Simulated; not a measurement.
# Pt3Se: one candidate structure

Aim: relax Pt3Se from this start, Li3N type (P6/mmm, No. 191), and see where it ends.

Computed with an electronic-structure code (DFT PBE, scalar-relativistic, plane waves, PAW, unless a step's input says otherwise).

2 further runs of the same task are left out: 2 set aside as unsound or not needed.

## 1. The system as given

It takes space group P6/mmm (No. 191, hexagonal). The conventional cell has a = 4.347 Å, b = 4.347 Å, c = 4.588 Å, α = 90.00°, β = 90.00°, γ = 120.00°. Around Pt (site symmetry 6/mmm) lie 2 Se at 2.29 Å. Pt (site symmetry -6m2) is surrounded by 3 Pt at 2.51 Å and 3 Se at 2.51 Å. Se (site symmetry 6/mmm) has 8 Pt at 2.29 to 2.51 Å as nearest neighbours.

Coordinates:

```cif
data_structure
_symmetry_space_group_name_H-M 'P 1'
_symmetry_Int_Tables_number 1
_cell_length_a 4.3474
_cell_length_b 4.3474
_cell_length_c 4.5883
_cell_angle_alpha 90.000
_cell_angle_beta 90.000
_cell_angle_gamma 120.000
_cell_volume 75.10
loop_
_atom_site_label
_atom_site_type_symbol
_atom_site_fract_x
_atom_site_fract_y
_atom_site_fract_z
_atom_site_occupancy
Pt1 Pt 0.00000 0.00000 0.50000 1
Pt2 Pt 0.33333 0.66667 0.00000 1
Pt3 Pt 0.66667 0.33333 0.00000 1
Se1 Se 0.00000 0.00000 0.00000 1
```

## 2. Quick check of gap, pressure and forces

The input, input.yaml:

```yaml
crystal:
  lattice:
    - [4.3474335684, 0.0, 0.0]
    - [-2.1737167842, 3.7649879116, 0.0]
    - [0.0, 0.0, 4.5882649937]
  atoms:
    - { symbol: Pt, position: [0.0, 0.0, 0.5] }
    - { symbol: Pt, position: [0.3333333333, 0.6666666667, 0.0] }
    - { symbol: Pt, position: [0.6666666667, 0.3333333333, 0.0] }
    - { symbol: Se, position: [0.0, 0.0, 0.0] }
basis:
  ecutwfc: 420
kpoints:
  mp_grid: { grid: [6, 6, 4] }
hamiltonian:
  xc: pbe
scf:
  occupations: { method: gaussian, width: 0.1 }
  lower_state_search: "off"
output:
  forces: true
  stress: true
  eigenvalues: true
```

The run is started by

```
dft run input.yaml --threads 1 --pin off --max-ram 2560MiB --backend cpu --events-out ev --progress --plain --runs-dir out
```

The log of the run (excerpt; [...] marks lines left out):

```text
Warning: RAYON_NUM_THREADS=1 ignored (pool sized by the plan → 1); use --threads N
[...]
Pseudopotentials: kind: paw
Pseudopotential: Pt, paw, valence charge 18, recommended cutoff 420 eV (normal), Pt.paw
Pseudopotential: Se, paw, valence charge 16, recommended cutoff 420 eV (normal), Se.paw
Functional definition: PBE
[...]
Crystal: 4 atoms, lattice volume = 75.101 Å³
Basis set: ecut = 420 eV, 1461 PW (Γ), exchange–correlation on 60×60×64 points (8 copies of the dense FFT grid, shifted against one another)
Bands: 42, of which v1, the nominal top of the filled ones, is band 35 counted from 1 (34 counted from 0)
Symmetry: 24 space group operations
Space group: P6/mmm (ITA 191), of the structure as read, at distance tolerance 4.2e-5 Å
k-points: 21 of 144
[...]
SCF iter   1: F=—  HF=-43034.192897 eV  |F-HF|=—  |Δ(HF+E_count)|=         —  Δρ=7.16e-3  dr2=3.04e-2  ethr=1.77e-3  ⟨swp⟩=6.2  Hψ=3381  notcnv=0  defer=3
[...]
SCF iter   7: F=-43034.186941 eV  HF=-43034.186941 eV  |F-HF|=7.32e-8  |Δ(HF+E_count)|=   3.14e-8  Δρ=7.55e-6  dr2=7.34e-8  ethr=1.43e-10  ⟨swp⟩=7.4  Hψ=3964  notcnv=0
[...]
SCF converged after 7 iterations
Free energy (F): -43034.186941 eV
[...]
E sigma→0 (E₀):  -43034.173182 eV
Entropy (-TS):   -0.027519 eV (-6.880 meV/atom)
Fermi energy:    16.196014 eV
[...]
--- Forces (eV/Å), atoms counted from 1 ---
  atom   1  Pt     0.00000000     0.00000000     0.00000000
  atom   2  Pt     0.00000000    -0.00000000     0.00000000
  atom   3  Pt    -0.00000000     0.00000000     0.00000000
  atom   4  Se    -0.00000000    -0.00000000     0.00000000
[...]
--- Stress (GPa, compression-positive) ---
       30.336243       0.000000       0.000000
        0.000000      30.336243       0.000000
        0.000000       0.000000      10.709666
  P = ⅓ Tr σ = 23.7941 GPa (237.941 kbar)
--- Band table (eV; the first three rows and the last of 21) ---
[...]
```

Wall time 1.7 s (1 thread of Intel Xeon 6975P-C (Granite Rapids), shared host); peak memory 0.41 GiB.

The probe gives pressure 23.8 GPa, largest force 0.00 eV/Å, gap on this mesh none (metal). Stress or forces are large, so a loose relaxation on a coarse mesh comes first.

## 3. Rough relaxation on the coarse mesh

Changes to input.yaml since step 2:

```diff
@@ -23 +23,6 @@
   eigenvalues: true
+relax:
+  adjacent_minimum: "off"
+  f_tol: 0.04
+  max_steps: 70
+  cell: { stress_tol: 0.4 }
```

The run is started by

```
dft run input.yaml --threads 1 --pin off --max-ram 2560MiB --backend cpu --events-out ev --progress --plain --runs-dir out
```

The log of the run:

```text
Warning: RAYON_NUM_THREADS=1 ignored (pool sized by the plan → 1); use --threads N
Engine: dft, x86_64-unknown-linux-gnu
[... 4 set-up lines as earlier in the session ...]
  parameter kappa = 0.804
  parameter beta = 0.06672455060314922
  exchange = pbe_x(kappa = kappa, mu = beta*pi^2/3)
  correlation = pbe_c(beta = beta)
Crystal: 4 atoms, lattice volume = 75.101 Å³
Basis set: ecut = 420 eV, 1461 PW (Γ), exchange–correlation on 60×60×64 points (8 copies of the dense FFT grid, shifted against one another)
Bands: 42, of which v1, the nominal top of the filled ones, is band 35 counted from 1 (34 counted from 0)
[... 2 set-up lines as earlier in the session ...]
k-points: 21 of 144
Non-local potential: Pt, projectors of the file, l = 0: 3, l = 1: 2, l = 2: 2, l = 3: 1
Non-local potential: Se, projectors of the file, l = 0: 2, l = 1: 2, l = 2: 3, l = 3: 1
PAW form: soft (Blöchl's): semilocal exchange-correlation on the pseudo side does not see the compensation charge
PAW one-centre angular grid: Pt, 590 points (default); XC on 64 Gauss nodes
PAW one-centre angular grid: Se, 590 points (default); XC on 64 Gauss nodes
Initial density: superposition of atomic densities (neutral atoms: chi_scale 0, normalization atom), corrected by the library's trained network
Initial wavefunctions: pseudopotential atomic-orbital guess
Functional: x = pbe(κ = 0.804, μ = 0.2195149727645171), c = pbe(β = 0.06672455060314922)
SCF iter   1: F=—  HF=-43034.192894 eV  |F-HF|=—  |Δ(HF+E_count)|=         —  Δρ=7.16e-3  dr2=3.04e-2  ethr=1.77e-3  ⟨swp⟩=6.2  Hψ=3381  notcnv=0  defer=3
preconditioner: auto → LDOS  [metal: Δε(μ)=0.073 eV  Ē_g=8.670 eV  σ=0.100 eV  W_gap=0.40  n_scr=20 (ndim 8)  ℏωp=25.7 eV  f_vac=0.068  D(μ)=5.76/eV (n_scr^D=70)  β→1.0]
SCF iter   2: F=—  HF=-43034.187446 eV  |F-HF|=—  |Δ(HF+E_count)|=   5.45e-3  Δρ=2.72e-3  dr2=5.22e-3  ethr=4.34e-5  ⟨swp⟩=2.0  Hψ=1468  notcnv=0  defer=8
SCF iter   3: F=—  HF=-43034.187239 eV  |F-HF|=—  |Δ(HF+E_count)|=   2.07e-4  Δρ=1.16e-3  dr2=1.48e-3  ethr=7.46e-6  ⟨swp⟩=2.0  Hψ=1386  notcnv=0  defer=8
SCF iter   4: F=—  HF=-43034.186971 eV  |F-HF|=—  |Δ(HF+E_count)|=   2.68e-4  Δρ=3.77e-4  dr2=2.14e-4  ethr=2.12e-6  ⟨swp⟩=2.0  Hψ=1091  notcnv=0  defer=8
SCF iter   5: F=—  HF=-43034.186941 eV  |F-HF|=—  |Δ(HF+E_count)|=   2.97e-5  Δρ=1.68e-4  dr2=3.25e-5  ethr=3.05e-7  ⟨swp⟩=2.0  Hψ=918  notcnv=0  defer=8
SCF iter   6: F=—  HF=-43034.186941 eV  |F-HF|=—  |Δ(HF+E_count)|=   3.73e-7  Δρ=2.48e-5  dr2=9.78e-7  ethr=4.65e-8  ⟨swp⟩=2.0  Hψ=1068  notcnv=0  defer=8
SCF iter   7: F=-43034.186941 eV  HF=-43034.186941 eV  |F-HF|=7.36e-8  |Δ(HF+E_count)|=   3.18e-8  Δρ=7.57e-6  dr2=7.37e-8  ethr=1.43e-10  ⟨swp⟩=7.4  Hψ=3925  notcnv=0
SCF 1 converged in 7 iterations: F = -43034.186941 eV  dr2 = 7.37e-8
relax step   1: F+E_penalty+E_count = -43034.18694133 eV  Δ(F+E_penalty+E_count) = +0.000e0 eV  max|allowed force component| = 1.827e-16 eV/Å  Δτ_max = 0.0000 Å  P = +23.794 GPa  Ω = 75.101 Å³  (7 SCF iters, dr2 threshold 1.00e-7 eV, accepted)
Crystal: 4 atoms, lattice volume = 84.113 Å³
Basis set: ecut = 420 eV, 1653 PW (Γ), exchange–correlation on 60×60×64 points (8 copies of the dense FFT grid, shifted against one another)
Initial density: handed on by an earlier stage of this run
Initial wavefunctions: those handed on with the density
iter 1 solved again at ethr=3.86e-5 eV; its pass at ethr=3.10e-3 eV (dr2=2.70e-2 eV) is discarded
SCF iter   1: F=—  HF=-43034.974891 eV  |F-HF|=—  |Δ(HF+E_count)|=         —  Δρ=5.59e-3  dr2=2.79e-2  ethr=3.86e-5  ⟨swp⟩=1.9  Hψ=4869  notcnv=0
preconditioner: auto → LDOS  [metal: Δε(μ)=0.067 eV  Ē_g=7.822 eV  σ=0.100 eV  W_gap=0.36  n_scr=20 (ndim 8)  ℏωp=24.3 eV  f_vac=0.084  D(μ)=5.18/eV (n_scr^D=58)  β→1.0]
SCF iter   2: F=—  HF=-43034.973057 eV  |F-HF|=—  |Δ(HF+E_count)|=   1.83e-3  Δρ=1.85e-3  dr2=2.92e-3  ethr=3.86e-5  ⟨swp⟩=2.0  Hψ=1359  notcnv=0
SCF iter   3: F=—  HF=-43034.972467 eV  |F-HF|=—  |Δ(HF+E_count)|=   5.90e-4  Δρ=8.58e-4  dr2=7.39e-4  ethr=4.18e-6  ⟨swp⟩=2.0  Hψ=1410  notcnv=0
SCF iter   4: F=—  HF=-43034.972314 eV  |F-HF|=—  |Δ(HF+E_count)|=   1.53e-4  Δρ=3.63e-4  dr2=1.70e-4  ethr=1.06e-6  ⟨swp⟩=2.0  Hψ=998  notcnv=0
SCF iter   5: F=—  HF=-43034.972298 eV  |F-HF|=—  |Δ(HF+E_count)|=   1.66e-5  Δρ=7.66e-5  dr2=1.19e-5  ethr=2.43e-7  ⟨swp⟩=1.2  Hψ=921  notcnv=0
SCF iter   6: F=—  HF=-43034.972296 eV  |F-HF|=—  |Δ(HF+E_count)|=   2.09e-6  Δρ=1.81e-5  dr2=6.11e-7  ethr=1.69e-8  ⟨swp⟩=2.0  Hψ=1405  notcnv=0
SCF iter   7: F=-43034.972296 eV  HF=-43034.972296 eV  |F-HF|=3.06e-8  |Δ(HF+E_count)|=   4.55e-8  Δρ=4.78e-6  dr2=3.43e-8  ethr=5.71e-10  ⟨swp⟩=5.2  Hψ=3613  notcnv=0
SCF 2 converged in 7 iterations: F = -43034.972296 eV  dr2 = 3.43e-8
relax step   2: F+E_penalty+E_count = -43034.97229567 eV  Δ(F+E_penalty+E_count) = -7.854e-1 eV  max|allowed force component| = 1.480e-16 eV/Å  Δτ_max = 0.0000 Å  P = +3.048 GPa  Ω = 84.113 Å³  energy of the carried Pulay correction = -3.535e-3 eV  (7 SCF iters, dr2 threshold 4.00e-7 eV, accepted)
Crystal: 4 atoms, lattice volume = 85.619 Å³
Basis set: ecut = 420 eV, 1677 PW (Γ), exchange–correlation on 60×60×64 points (8 copies of the dense FFT grid, shifted against one another)
iter 1 solved again at ethr=1.17e-6 eV; its pass at ethr=3.10e-3 eV (dr2=8.20e-4 eV) is discarded
SCF iter   1: F=—  HF=-43034.994055 eV  |F-HF|=—  |Δ(HF+E_count)|=         —  Δρ=9.81e-4  dr2=8.68e-4  ethr=1.17e-6  ⟨swp⟩=2.0  Hψ=4527  notcnv=0
preconditioner: auto → LDOS  [metal: Δε(μ)=0.065 eV  Ē_g=7.684 eV  σ=0.100 eV  W_gap=0.35  n_scr=20 (ndim 8)  ℏωp=24.1 eV  f_vac=0.087  D(μ)=5.51/eV (n_scr^D=58)  β→1.0]
SCF iter   2: F=—  HF=-43034.993983 eV  |F-HF|=—  |Δ(HF+E_count)|=   7.21e-5  Δρ=3.92e-4  dr2=1.18e-4  ethr=1.17e-6  ⟨swp⟩=2.0  Hψ=1232  notcnv=0
SCF iter   3: F=—  HF=-43034.993946 eV  |F-HF|=—  |Δ(HF+E_count)|=   3.71e-5  Δρ=1.39e-4  dr2=2.42e-5  ethr=1.68e-7  ⟨swp⟩=2.0  Hψ=1358  notcnv=0
SCF iter   4: F=—  HF=-43034.993943 eV  |F-HF|=—  |Δ(HF+E_count)|=   3.09e-6  Δρ=5.42e-5  dr2=4.87e-6  ethr=3.45e-8  ⟨swp⟩=2.0  Hψ=987  notcnv=0
SCF iter   5: F=-43034.993942 eV  HF=-43034.993943 eV  |F-HF|=4.03e-7  |Δ(HF+E_count)|=   3.93e-7  Δρ=1.24e-5  dr2=3.61e-7  ethr=5.71e-10  ⟨swp⟩=3.9  Hψ=3851  notcnv=0
SCF 3 converged in 5 iterations: F = -43034.993942 eV  dr2 = 3.61e-7
relax step   3: F+E_penalty+E_count = -43034.99394242 eV  Δ(F+E_penalty+E_count) = -2.165e-2 eV  max|allowed force component| = 7.401e-17 eV/Å  Δτ_max = 0.0000 Å  P = +0.766 GPa  Ω = 85.619 Å³  energy of the carried Pulay correction = -4.094e-3 eV  (5 SCF iters, dr2 threshold 4.00e-7 eV, accepted)
Crystal: 4 atoms, lattice volume = 86.110 Å³
iter 1 solved again at ethr=5.38e-7 eV; its pass at ethr=3.10e-3 eV (dr2=3.76e-4 eV) is discarded
SCF iter   1: F=—  HF=-43034.995962 eV  |F-HF|=—  |Δ(HF+E_count)|=         —  Δρ=5.35e-4  dr2=2.32e-4  ethr=5.38e-7  ⟨swp⟩=2.9  Hψ=4456  notcnv=0
preconditioner: auto → LDOS  [metal: Δε(μ)=0.065 eV  Ē_g=7.639 eV  σ=0.100 eV  W_gap=0.35  n_scr=20 (ndim 8)  ℏωp=24.0 eV  f_vac=0.089  D(μ)=5.54/eV (n_scr^D=58)  β→1.0]
SCF iter   2: F=—  HF=-43034.995934 eV  |F-HF|=—  |Δ(HF+E_count)|=   2.78e-5  Δρ=1.39e-4  dr2=2.15e-5  ethr=3.31e-7  ⟨swp⟩=1.0  Hψ=882  notcnv=0
SCF iter   3: F=—  HF=-43034.995932 eV  |F-HF|=—  |Δ(HF+E_count)|=   2.73e-6  Δρ=8.79e-5  dr2=6.99e-6  ethr=3.07e-8  ⟨swp⟩=2.0  Hψ=1342  notcnv=0
SCF iter   4: F=—  HF=-43034.995931 eV  |F-HF|=—  |Δ(HF+E_count)|=   1.12e-6  Δρ=1.93e-5  dr2=6.64e-7  ethr=9.98e-9  ⟨swp⟩=2.0  Hψ=995  notcnv=0
SCF iter   5: F=-43034.995931 eV  HF=-43034.995931 eV  |F-HF|=2.09e-8  |Δ(HF+E_count)|=   6.18e-8  Δρ=3.82e-6  dr2=2.22e-8  ethr=5.71e-10  ⟨swp⟩=4.3  Hψ=3222  notcnv=0
SCF 4 converged in 5 iterations: F = -43034.995931 eV  dr2 = 2.22e-8
relax step   4: F+E_penalty+E_count = -43034.99593051 eV  Δ(F+E_penalty+E_count) = -1.988e-3 eV  max|allowed force component| = 1.827e-16 eV/Å  Δτ_max = 0.0000 Å  P = +0.039 GPa  Ω = 86.110 Å³  energy of the carried Pulay correction = -4.289e-3 eV  (5 SCF iters, dr2 threshold 4.00e-7 eV, accepted)
Basis set: ecut = 420 eV, 1677 PW (Γ), exchange–correlation on 64×64×64 points (8 copies of the dense FFT grid, shifted against one another)
Initial wavefunctions: pseudopotential atomic-orbital guess (no wavefunctions were taken with the density)
iter 1 solved again at ethr=1.49e-7 eV; its pass at ethr=3.10e-3 eV (dr2=1.04e-4 eV) is discarded
SCF iter   1: F=—  HF=-43034.993851 eV  |F-HF|=—  |Δ(HF+E_count)|=         —  Δρ=8.77e-4  dr2=2.30e-5  ethr=1.49e-7  ⟨swp⟩=3.3  Hψ=5437  notcnv=0
preconditioner: auto → LDOS  [metal: Δε(μ)=0.066 eV  Ē_g=7.639 eV  σ=0.100 eV  W_gap=0.36  n_scr=20 (ndim 8)  ℏωp=24.0 eV  f_vac=0.090  D(μ)=5.57/eV (n_scr^D=58)  β→1.0]
SCF iter   2: F=—  HF=-43034.999159 eV  |F-HF|=—  |Δ(HF+E_count)|=   5.31e-3  Δρ=6.52e-5  dr2=3.80e-6  ethr=3.29e-8  ⟨swp⟩=2.1  Hψ=1608  notcnv=0
SCF iter   3: F=—  HF=-43034.999152 eV  |F-HF|=—  |Δ(HF+E_count)|=   7.22e-6  Δρ=2.40e-5  dr2=2.77e-7  ethr=5.43e-9  ⟨swp⟩=2.0  Hψ=1368  notcnv=0
SCF iter   4: F=—  HF=-43034.999152 eV  |F-HF|=—  |Δ(HF+E_count)|=   6.01e-7  Δρ=4.83e-6  dr2=2.44e-8  ethr=3.95e-10  ⟨swp⟩=2.0  Hψ=1451  notcnv=0
SCF iter   5: F=—  HF=-43034.999152 eV  |F-HF|=—  |Δ(HF+E_count)|=   1.92e-8  Δρ=1.80e-6  dr2=3.15e-9  ethr=3.66e-12  ⟨swp⟩=5.5  Hψ=3108  notcnv=0
SCF iter   6: F=-43034.999152 eV  HF=-43034.999152 eV  |F-HF|=7.28e-11  |Δ(HF+E_count)|=  7.57e-10  Δρ=3.31e-7  dr2=1.47e-10  ethr=3.66e-12  ⟨swp⟩=4.0  Hψ=2811  notcnv=0
SCF 5 converged in 6 iterations: F = -43034.999152 eV  dr2 = 1.47e-10
relax step   5: F+E_penalty+E_count = -43034.99915232 eV  Δ(F+E_penalty+E_count) = -3.222e-3 eV  max|allowed force component| = 1.110e-16 eV/Å  Δτ_max = 0.0000 Å  P = +0.037 GPa  Ω = 86.110 Å³  stress off target by 2.26e-1 GPa  SCF on the basis re-selected at this cell (its energy is not comparable with the rows above)  (6 SCF iters)
basis re-selected at this cell: Δ(F+E_penalty+E_count) = -3.222e-3 eV, ΔP = -0.001 GPa vs the last step (what re-selecting the basis moved, of the pressure what is left beyond the Pulay correction that the steps carried, after the strain that the cell walked since its last selection, with what the two solves' SCF thresholds leave and, on support functions, any second-order correction that the steps lacked; it is no measure of the basis error at this ecutwfc). The dense FFT grid was sized anew with the basis: this SCF ran on 32×32×32 points, the steps before it on 30×30×32, so part of this shift can come from that change (see relax.cell in the input reference). This SCF's stress stands 2.26e-1 GPa from its target on what of the cell is left free (relax.cell.stress_tol is 4.00e-1 GPa) and its largest allowed force component is 1.11e-16 eV/Å (relax.f_tol is 4.00e-2 eV/Å): within both
SCF converged after 6 iterations
Free energy (F): -43034.999152 eV
Harris-Foulkes:  -43034.999152 eV  (|F-HF|=7.28e-11)
Internal energy: -43034.971313 eV  (E = F + TS)
E sigma→0 (E₀):  -43034.985233 eV
Entropy (-TS):   -0.027839 eV (-6.960 meV/atom)
Fermi energy:    13.250687 eV
--- Per-component energies (eV) ---
  E_band       = -1199.124714
  E_kinetic    = 2034.935130
  E_local      = -9438.185792  (includes V_loc(G=0)·N_el)
  E_nonlocal   = 13.928097
  E_hartree    = 3923.532250
  E_xc         = -885.607133
  E_vxc        = -1001.288869  (∫ρ·V_xc dr)
  E_paw        = -30279.238421  (= ΣΔE_a)
  E_vpaw       = -655.577717  (= ΣTr[D̂ρ^β])
  E_aug_tail   = -0.000012  (compensation charges beyond the density's cutoff)
  E_ewald      = -8404.335433
  E_smearing   = -0.027839  (= −TS)
  E_closure    = 0.000000  (closes the sum)
  Σ components = -43034.999152   (vs F -43034.999152, Δ=0.00e0)
--- Forces (eV/Å), atoms counted from 1 ---
  atom   1  Pt     0.00000000    -0.00000000     0.00000000
  atom   2  Pt    -0.00000000    -0.00000000     0.00000000
  atom   3  Pt    -0.00000000     0.00000000     0.00000000
  atom   4  Se     0.00000000    -0.00000000     0.00000000
  max |Σ_I F_I| component: 8.33e-17 eV/Å
--- Stress (GPa, compression-positive) ---
       -0.057447      -0.000000      -0.000000
       -0.000000      -0.057447      -0.000000
       -0.000000      -0.000000       0.226412
  P = ⅓ Tr σ = 0.0372 GPa (0.372 kbar)
--- Band table (eV; the first three rows and the last of 21) ---
  k-point 0: bands = ["-84.1563", "-84.1254", "-83.8693", "-38.7709", "-38.7709", "-38.7114", "-38.5058", "-38.5058", "-37.9946", "-37.9386", "-37.8972", "-37.8972", "-36.2259", "-36.2259", "-36.1228", "-36.1228", "-36.1113", "-2.2543", "6.9839", "6.9839", "9.0807", "9.1075", "10.0658", "10.2678", "10.2678", "10.5794", "10.5794", "10.6931", "10.6931", "11.9099", "11.9099", "12.5305", "12.8763", "12.8763", "13.2295", "15.5210", "15.5210", "15.6149", "18.2204", "18.2204", "18.9935", "19.4986"]
  k-point 1: bands = ["-84.1563", "-84.1254", "-83.8694", "-38.7709", "-38.7709", "-38.7219", "-38.5057", "-38.5057", "-37.9948", "-37.9387", "-37.8978", "-37.8978", "-36.2259", "-36.2259", "-36.1221", "-36.1221", "-36.0985", "-2.0052", "6.7946", "6.7946", "6.9360", "9.6779", "10.2725", "10.2725", "10.4930", "10.4930", "10.4984", "11.0642", "11.0642", "12.1961", "12.1961", "12.6406", "12.6411", "12.6411", "13.0469", "15.8273", "15.8273", "17.3643", "18.0897", "18.0897", "19.6076", "19.7311"]
  k-point 2: bands = ["-84.1563", "-84.1254", "-83.8694", "-38.7709", "-38.7709", "-38.7323", "-38.5057", "-38.5057", "-37.9950", "-37.9387", "-37.8983", "-37.8983", "-36.2259", "-36.2259", "-36.1215", "-36.1215", "-36.0858", "-1.7175", "5.6924", "6.6316", "6.6316", "10.2150", "10.3029", "10.3029", "10.3163", "10.3163", "10.7904", "11.7956", "11.7956", "11.9365", "12.1390", "12.1390", "12.4386", "12.4386", "12.7562", "16.2456", "16.2456", "17.9531", "17.9531", "19.2634", "19.9186", "19.9186"]
  k-point 20: bands = ["-84.1408", "-84.1408", "-83.8694", "-38.8015", "-38.7312", "-38.6387", "-38.6387", "-38.4751", "-37.9677", "-37.9677", "-37.8977", "-37.8977", "-36.2277", "-36.2277", "-36.1214", "-36.1214", "-36.0847", "-1.3051", "5.6065", "6.6218", "6.6218", "9.2886", "9.4529", "9.4529", "10.2374", "10.9073", "10.9073", "11.6904", "11.6904", "11.9878", "11.9878", "12.9068", "13.0578", "13.0578", "13.2963", "13.3589", "16.4244", "16.4244", "18.9531", "19.0254", "19.0254", "22.0783"]
--- Relaxed structure (4 steps of the walk, 4 accepted, 1 SCFs on fresh bases) ---
  F+E_penalty+E_count = -43034.99915232 eV   max|allowed force component| = 1.110e-16 eV/Å   (the final SCF, on the basis selected at the relaxed cell)
  cell:  # Å, volume = 86.1095 Å³
    - [4.612530124336706, 0.0, 0.0]
    - [-2.306265062168353, 3.9945682633965838, 0.0]
    - [0.0, 0.0, 4.673498867135838]
  atoms:
    - { symbol: Pt, position: [1.359578712862012e-34, -8.525613670095639e-35, 0.5] }
    - { symbol: Pt, position: [0.3333333333333333, 0.6666666666666667, 0.0] }
    - { symbol: Pt, position: [0.6666666666666667, 0.3333333333333333, 0.0] }
    - { symbol: Se, position: [-1.3423979034229323e-34, -6.820490936076512e-35, 0.0] }
```

Run time: 9.2 s. Hardware: 1 thread of Intel Xeon 6975P-C (Granite Rapids), shared host; peak memory 0.43 GiB.

The steps of the relaxation:

| step | E - E(step 1) (eV/cell) | largest force component (eV/Å) | pressure (GPa) | volume (Å³) |
| --- | --- | --- | --- | --- |
| 1 | 0.0000 | 0.0000 | 23.79 | 75.10 |
| 2 | -0.7854 | 0.0000 | 3.05 | 84.11 |
| 3 | -0.8070 | 0.0000 | 0.77 | 85.62 |
| 4 | -0.8090 | 0.0000 | 0.04 | 86.11 |
| 5 | -0.8122 | 0.0000 | 0.04 | 86.11 |

Step 1 is the start. Step 5 repeats the geometry before it on a plane-wave basis chosen anew for that cell, so its energy need not be comparable with the rows above.

|  | before | after | change |
| --- | --- | --- | --- |
| a (Å) | 4.347 | 4.613 | +6.1 % |
| b (Å) | 4.347 | 4.613 | +6.1 % |
| c (Å) | 4.588 | 4.673 | +1.9 % |
| volume (Å³/atom) | 18.78 | 21.53 | +14.7 % |
| shortest distance (Å) | 2.294 | 2.337 | +1.9 % |
| space group (0.01 Å) | P6/mmm | P6/mmm | same |

The run keeps the 24 symmetry operations of the start, so it could not have lowered the symmetry.

(Continued in part 2 of 2.)
